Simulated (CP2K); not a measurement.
# GaSiH5S2O (SMILES [SiH3][O][Ga]([SH])[SH]): GFN1-xTB

Aim: the energy change on altering one bond length of GaSiH5S2O at GFN1-xTB, from 2 runs. 

The results are computed with CP2K 2026.2.

5 further runs of the same task are left out: 1 that didn't finish, 4 set aside as unsound or not needed.

## 1. The molecule

The species is GaSiH5S2O (10 atoms), meant as a singlet with charge 0. As SMILES, `[SiH3][O][Ga]([SH])[SH]`. Geometry: a GFN2-xTB relaxation, a rough one for these elements and not checked as a minimum. This is one conformer, not always the lowest.

Bond lengths: Si1–O2 1.633 Å, O2–Ga3 1.757 Å, Ga3–S4 2.230 Å, Ga3–S5 2.228 Å, Si1–H6 1.463 Å, Si1–H7 1.464 Å, Si1–H8 1.463 Å, S4–H9 1.330 Å, S5–H10 1.330 Å. Some angles: Si1–O2–Ga3 178.7°, O2–Ga3–S4 114.1°, O2–Ga3–S5 114.2°, S4–Ga3–S5 131.7°, O2–Si1–H6 106.1°, O2–Si1–H7 106.5°, O2–Si1–H8 106.1°, Ga3–S4–H9 91.2°, Ga3–S5–H10 91.1°, H6–Si1–H7 112.5°.

## 2. Energy and gradient at GFN1-xTB

Contents of molecule.pdb:

```
HETATM    1 Si   MOL A   1       0.134  -1.855   0.006  1.00  0.00          SI
HETATM    2 O    MOL A   1       0.031  -0.225   0.019  1.00  0.00           O
HETATM    3 Ga   MOL A   1      -0.104   1.527   0.001  1.00  0.00          GA
HETATM    4 S    MOL A   1      -1.844   2.318   1.150  1.00  0.00           S
HETATM    5 S    MOL A   1       1.494   2.553  -1.165  1.00  0.00           S
HETATM    6 H    MOL A   1      -0.002  -2.281   1.399  1.00  0.00           H
HETATM    7 H    MOL A   1       1.445  -2.184  -0.556  1.00  0.00           H
HETATM    8 H    MOL A   1      -0.967  -2.325  -0.835  1.00  0.00           H
HETATM    9 H    MOL A   1      -2.226   1.086   1.474  1.00  0.00           H
HETATM   10 H    MOL A   1       2.040   1.385  -1.493  1.00  0.00           H
END
```

Contents of job.inp:

```
&GLOBAL
  PROJECT_NAME job
  RUN_TYPE ENERGY_FORCE
  PRINT_LEVEL MEDIUM
&END GLOBAL

&FORCE_EVAL
  METHOD Quickstep
  &DFT
    CHARGE 0
    MULTIPLICITY 1
    &QS
      METHOD XTB
      EPS_DEFAULT 1.0E-10
      &XTB
        GFN_TYPE 1
        CHECK_ATOMIC_CHARGES F
      &END XTB
    &END QS
    &POISSON
      PERIODIC NONE
      POISSON_SOLVER ANALYTIC
    &END POISSON
    &SCF
      SCF_GUESS ATOMIC
      EPS_SCF 1.0E-06
      MAX_SCF 30
      &OT ON
        MINIMIZER CG
        PRECONDITIONER FULL_ALL
      &END OT
      &OUTER_SCF
        EPS_SCF 1.0E-06
        MAX_SCF 5
      &END OUTER_SCF
    &END SCF
    &PRINT
      &MOMENTS
        PERIODIC F
        REFERENCE COM
        MAX_MOMENT 1
      &END MOMENTS
      &MO_CUBES
        NLUMO 5
        NHOMO -1
        WRITE_CUBE F
      &END MO_CUBES
      &HIRSHFELD OFF
      &END HIRSHFELD
    &END PRINT
  &END DFT
  &SUBSYS
    &CELL
      ABC [angstrom] 16.3 16.9 15
      PERIODIC NONE
    &END CELL
    &TOPOLOGY
      COORD_FILE_NAME molecule.pdb
      COORD_FILE_FORMAT PDB
      CONN_FILE_FORMAT OFF
      &CENTER_COORDINATES
      &END CENTER_COORDINATES
    &END TOPOLOGY
  &END SUBSYS
  &PRINT
    &FORCES ON
    &END FORCES
  &END PRINT
&END FORCE_EVAL
```

Launch:

```sh
$ OMP_NUM_THREADS=1 cp2k.psmp -i job.inp -o job.out
```

What it wrote, shortened:

```text
CP2K| version string:                                       CP2K version 2026.2
[...]
 GLOBAL| Method name                                                        CP2K
[...]
 GLOBAL| Run type                                                   ENERGY_FORCE
[...]
                             - Atoms:                                         10
[...]
                             - Spherical basis functions:                     50
[...]
 Number of electrons:                                                         30
[...]
     1 OT CG       0.15E+00    0.0     0.10068885       -17.9921994980 -1.80E+01
[...]
    14 OT CG       0.90E-01    0.0     0.00000079       -18.1866035887 -1.40E-10
  *** SCF run converged in    14 steps ***
[...]
 TB_DIPOLE| Moment [Debye]         -0.07190923       0.62060594      -0.03336655
 TB_DIPOLE| Derivative [a.u.]       0.00000000       0.00000000       0.00000000
[...]
 ENERGY| Total FORCE_EVAL ( QS ) energy [hartree]            -18.186603588706930
 FORCES| Atomic forces [hartree/bohr]
 FORCES|   Atom     x               y               z               |f|
 FORCES|      1 -1.00684222E-03  1.79499719E-02  2.16211194E-04   1.79794874E-02
 FORCES|      2  2.16984585E-03 -3.16742056E-02 -2.11762445E-04   3.17491476E-02
 FORCES|      3 -2.71341476E-03  3.37109095E-02  3.99451569E-05   3.38199591E-02
 FORCES|      4  1.29153932E-02 -8.78531452E-03 -8.44090647E-03   1.77549440E-02
 FORCES|      5 -1.12136592E-02 -1.05438391E-02  8.23248630E-03   1.74554440E-02
 FORCES|      6  6.96327602E-04 -2.85713654E-03 -4.75374270E-03   5.58982745E-03
 FORCES|      7 -4.28950338E-03 -2.91205974E-03  1.95196153E-03   5.53986327E-03
 FORCES|      8  3.93543153E-03 -2.76799636E-03  2.85073744E-03   5.59250652E-03
 FORCES|      9 -6.51317758E-04  3.80387896E-03  3.19785307E-04   3.87246337E-03
 FORCES|     10  1.57739102E-04  4.07579161E-03 -2.04715316E-04   4.08397689E-03
 FORCES| Sum     1.62305065E-16 -1.87350135E-16  1.15657267E-16
 FORCES| Total atomic force                                       2.73531736E-16
[...]
```

Run time: 0.72 s. Hardware: 1 thread of Arm Neoverse N1, shared host; peak memory 0.15 GiB.

## 3. The distorted shape, same level

Contents of molecule.pdb:

```
HETATM    1 Si   MOL A   1       0.363  -1.115  -0.188  1.00  0.00          SI
HETATM    2 O    MOL A   1       0.261   0.514  -0.176  1.00  0.00           O
HETATM    3 Ga   MOL A   1       0.125   2.267  -0.194  1.00  0.00          GA
HETATM    4 S    MOL A   1      -1.614   3.058   0.956  1.00  0.00           S
HETATM    5 S    MOL A   1       1.724   3.292  -1.359  1.00  0.00           S
HETATM    6 H    MOL A   1       0.227  -1.542   1.205  1.00  0.00           H
HETATM    7 H    MOL A   1       1.675  -1.444  -0.750  1.00  0.00           H
HETATM    8 H    MOL A   1      -0.738  -1.586  -1.029  1.00  0.00           H
HETATM    9 H    MOL A   1      -2.226   1.086   1.474  1.00  0.00           H
HETATM   10 H    MOL A   1       2.269   2.125  -1.687  1.00  0.00           H
END
```

Contents of run.inp:

```
&GLOBAL
    PROJECT run
    RUN_TYPE ENERGY_FORCE
    PRINT_LEVEL MEDIUM
&END
&FORCE_EVAL
    METHOD QUICKSTEP
    &DFT
        CHARGE 0
        MULTIPLICITY 1
        &QS
            METHOD XTB
            EPS_DEFAULT 1.0E-10
            &XTB
                GFN_TYPE 1
                CHECK_ATOMIC_CHARGES F
            &END
        &END
        # isolated system
        &POISSON
            PERIODIC NONE
            POISSON_SOLVER ANALYTIC
        &END
        # SCF settings
        &SCF
            SCF_GUESS ATOMIC
            EPS_SCF 1.0E-06
            MAX_SCF 30
            &OT ON
                MINIMIZER CG
                PRECONDITIONER FULL_ALL
            &END
            &OUTER_SCF
                EPS_SCF 1.0E-06
                MAX_SCF 5
            &END
        &END
        # extra output
        &PRINT
            &MOMENTS
                PERIODIC F
                REFERENCE COM
                MAX_MOMENT 1
            &END
            &MO_CUBES
                NLUMO 5
                NHOMO -1
                WRITE_CUBE F
            &END
            &HIRSHFELD OFF
            &END
        &END
    &END
    # atoms, cell and kinds
    &SUBSYS
        &CELL
            ABC [angstrom] 16.5 16.9 15.2
            PERIODIC NONE
        &END
        &TOPOLOGY
            COORD_FILE_NAME molecule.pdb
            COORD_FILE_FORMAT PDB
            CONN_FILE_FORMAT OFF
            &CENTER_COORDINATES
            &END
        &END
    &END
    &PRINT
        &FORCES ON
        &END
    &END
&END
```

Launch:

```sh
$ OMP_NUM_THREADS=1 cp2k.psmp run.inp > run.out
```

What it wrote, shortened:

```text
CP2K| version string:                                       CP2K version 2026.2
[...]
 GLOBAL| Method name                                                        CP2K
[...]
 GLOBAL| Run type                                                   ENERGY_FORCE
[...]
                             - Atoms:                                         10
[...]
                             - Spherical basis functions:                     50
[...]
 Number of electrons:                                                         30
[...]
     1 OT CG       0.15E+00    0.0     0.10378566       -17.8846334327 -1.79E+01
[...]
    15 OT CG       0.92E-01    0.0     0.00000100       -18.0906325036 -1.37E-10
  *** SCF run converged in    15 steps ***
[...]
 TB_DIPOLE| Moment [Debye]         -0.31813033       0.78389725       0.12260105
 TB_DIPOLE| Derivative [a.u.]       0.00000000       0.00000000       0.00000000
[...]
 ENERGY| Total FORCE_EVAL ( QS ) energy [hartree]            -18.090632503655748
 FORCES| Atomic forces [hartree/bohr]
 FORCES|   Atom     x               y               z               |f|
 FORCES|      1 -7.35827121E-04  1.84090157E-02  5.66880671E-05   1.84238030E-02
 FORCES|      2  2.72470343E-03 -3.12153243E-02 -6.83133099E-04   3.13414605E-02
 FORCES|      3 -2.71017275E-03  2.95926951E-02  3.54636088E-04   2.97186542E-02
 FORCES|      4 -7.00539585E-03 -6.21605563E-02  7.86592018E-03   6.30466734E-02
 FORCES|      5 -1.21350141E-02 -1.01637703E-02  8.80529767E-03   1.81133669E-02
 FORCES|      6  7.28200247E-04 -2.85987299E-03 -4.86144849E-03   5.68707574E-03
 FORCES|      7 -4.60038864E-03 -2.93283520E-03  2.07529514E-03   5.83711812E-03
 FORCES|      8  4.05577831E-03 -2.73382082E-03  2.93819682E-03   5.70579658E-03
 FORCES|      9  1.93984174E-02  6.03787957E-02 -1.62924106E-02   6.54777841E-02
 FORCES|     10  2.79699015E-04  3.68567335E-03 -2.59041763E-04   3.70533700E-03
 FORCES| Sum     2.53703308E-17  1.71303943E-16  7.86046575E-18
 FORCES| Total atomic force                                       1.73350747E-16
[...]
```

It took 0.72 s on 1 thread of Arm Neoverse N1, shared host; peak memory 0.15 GiB.

## 4. Outcome

Level: GFN1-xTB.

| quantity | value |
| --- | --- |
| first shape: total energy | -18.18660 Eh |
| first shape: dipole moment (from atomic charges alone) | 0.63 D |
| first shape: HOMO energy | -11.45 eV |
| first shape: dispersion energy | -10.87 kJ/mol |
| first shape: largest force on an atom | 1.739 eV/Å |
| distorted shape: total energy | -18.09063 Eh |
| distorted shape: dipole moment (from atomic charges alone) | 0.85 D |
| distorted shape: HOMO energy | -11.43 eV |
| distorted shape: dispersion energy | -11.53 kJ/mol |
| distorted shape: largest force on an atom | 3.367 eV/Å |
| energy change with the S4–H9 bond stretched from 1.330 to 2.129 Å | 2.612 eV |

With the S4–H9 bond stretched from 1.330 to 2.129 Å the energy rises by 2.61 eV (60 kcal/mol). The first shape isn't relaxed at this level, so the change isn't measured from a minimum. The largest force (first shape) is 1.74 eV/Å: the shape isn't a stationary point for this species at this level. The dipole (first shape) comes from point charges on the atoms alone, without atomic dipoles, so it is partial. The dipole (distorted shape) comes from point charges on the atoms alone, without atomic dipoles, so it is partial.
